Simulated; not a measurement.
# Y3PbC: the cost of one run

All numbers are computed with an electronic-structure code, driven from Python. Level of theory: DFT PBEsol, plane waves, PAW.

**1. Starting point**

Y3PbC Pm-3m: Symmetry: Pm-3m, No. 221, cubic system. The conventional cell has a = 4.910 Å, b = 4.910 Å, c = 4.910 Å, α = 90.00°, β = 90.00°, γ = 90.00°. Y (site symmetry 4/mmm) is surrounded by 2 C at 2.45 Å. Around Pb (site symmetry m-3m) lie 12 Y at 3.47 Å. C (site symmetry m-3m) has 6 Y at 2.45 Å as nearest neighbours.

Y P6_3/mmc: It takes space group P6_3/mmc (No. 194, hexagonal). Conventional cell: a = 3.647 Å, b = 3.647 Å, c = 5.731 Å, α = 90.00°, β = 90.00°, γ = 120.00°. Around Y (site symmetry -6m2) lie 12 Y at 3.56 to 3.65 Å.

Pb Fm-3m: The structure is cubic, space group Fm-3m (No. 225). The conventional cell has a = 4.950 Å, b = 4.950 Å, c = 4.950 Å, α = 90.00°, β = 90.00°, γ = 90.00°. Around Pb (site symmetry m-3m) lie 12 Pb at 3.50 Å.

C R-3m: It takes space group R-3m (No. 166, trigonal). The conventional cell has a = 2.456 Å, b = 2.456 Å, c = 10.041 Å, α = 90.00°, β = 90.00°, γ = 120.00°. C (site symmetry 3m) is surrounded by 3 C at 1.42 Å.

No structure file is read: the coordinates are typed or built in the script.

**2. The script**

y3pbc.py reads:

```python
'''Formation energy of Y3PbC from the elements, after relaxing atoms and volume at fixed cell shape.'''

from collections import Counter
import warnings

import dft as az
from ase import Atoms
import numpy as np

XC = 'PBEsol'
ECUT = 510
K_SPACING = 0.14
SMEARING = 'cold'
SIGMA = 0.05


def ground_state(name, crystal):
    calc = (
        crystal.calculation()
        .functional(XC)
        .basis(ECUT)
        .kpoints(spacing=K_SPACING)
        .occupations(SMEARING, width=SIGMA)
        .stress()
    )
    calc = calc.relax(force_tolerance=0.02, max_steps=60, fix_cell=['shape'])
    return calc.run()


def counts(outcome):
    return Counter(site.symbol for site in outcome.lattice.sites)

def formation_energy(outcome, mu):
    n = counts(outcome)
    return (outcome.report['energy_sigma0_ev'] - sum(k * mu[element] for element, k in n.items())) / sum(n.values())


def volume_per_atom(outcome):
    return abs(np.linalg.det(outcome.lattice.cell_ang)) / len(outcome.lattice.sites)

warnings.simplefilter('ignore', az.DeckWarning)

phases = {}
atoms = Atoms(
    ['Y', 'Y', 'Y', 'Pb', 'C'],
    scaled_positions=[
        [0.5, 0.0, 0.5],
        [0.0, 0.5, 0.5],
        [0.5, 0.5, 0.0],
        [0.0, 0.0, 0.0],
        [0.5, 0.5, 0.5],
    ],
    cell=[
        [4.909535, 0.0, 0.0],
        [0.0, 4.909535, 0.0],
        [0.0, 0.0, 4.909535],
    ],
    pbc=True,
)
y3pbc = az.Crystal.from_ase(atoms)
phases['Y3PbC'] = y3pbc
atoms = Atoms(
    ['Y', 'Y'],
    scaled_positions=[
        [1 / 3, 2 / 3, 0.25],
        [2 / 3, 1 / 3, 0.75],
    ],
    cell=[
        [3.6474, 0.0, 0.0],
        [-1.8237, 3.158741, 0.0],
        [0.0, 0.0, 5.7306],
    ],
    pbc=True,
)
y = az.Crystal.from_ase(atoms)
phases['Y'] = y
atoms = Atoms(
    ['Pb'],
    scaled_positions=[
        [0.0, 0.0, 0.0],
    ],
    cell=[
        [0.0, 2.47502, 2.47502],
        [2.47502, 0.0, 2.47502],
        [2.47502, 2.47502, 0.0],
    ],
    pbc=True,
)
pb = az.Crystal.from_ase(atoms)
phases['Pb'] = pb
c = (
    az.Lattice.from_parameters(2.456057, 2.456057, 10.041034, alpha=90, beta=90, gamma=120)
    .space_group(166)
    .atom('C', [0.0, 0.0, 0.836])
    .primitive()
)
phases['C'] = c

done = {name: ground_state(name, crystal) for name, crystal in phases.items()}

# energy of one atom in its reference phase
references = {'Y': 'Y', 'Pb': 'Pb', 'C': 'C'}
mu = {element: done[name].report['energy_sigma0_ev'] / len(done[name].lattice.sites) for element, name in references.items()}

target = done['Y3PbC']
heat = formation_energy(target, mu)
n = counts(target)
print('cell content:', dict(n), ' volume', round(volume_per_atom(target), 3), 'A^3/atom')
print('formation energy', round(heat, 4), 'eV/atom,', round(heat * sum(n.values()), 4), 'eV per cell')
print('bound against the elements' if heat < 0 else 'unbound against the elements')
```

**3. The input behind the calls**

The engine receives this input (first run):

```yaml
crystal:
  lattice:
    - [4.909535, 0.0, 0.0]
    - [0.0, 4.909535, 0.0]
    - [0.0, 0.0, 4.909535]
  atoms:
    - { symbol: "Y", position: [0.5, 0.0, 0.5] }
    - { symbol: "Y", position: [0.0, 0.5, 0.5] }
    - { symbol: "Y", position: [0.5, 0.5, 0.0] }
    - { symbol: Pb, position: [0.0, 0.0, 0.0] }
    - { symbol: C, position: [0.5, 0.5, 0.5] }
basis:
  ecutwfc: 510.0
kpoints:
  mp_grid:
    kspacing: 0.14
hamiltonian:
  xc: pbesol
scf:
  occupations:
    method: cold
    width: 0.05
relax:
  f_tol: 0.02
  max_steps: 60
  cell:
    fix: [shape]
output:
  stress: true
```

**4. Launch**

Launch:

```console
python y3pbc.py
```

**Question.** How long does this script take on 1 thread of Arm Neoverse N1, shared host, and how much memory does it need?

About 4.8 min, with a peak of 0.66 GiB.
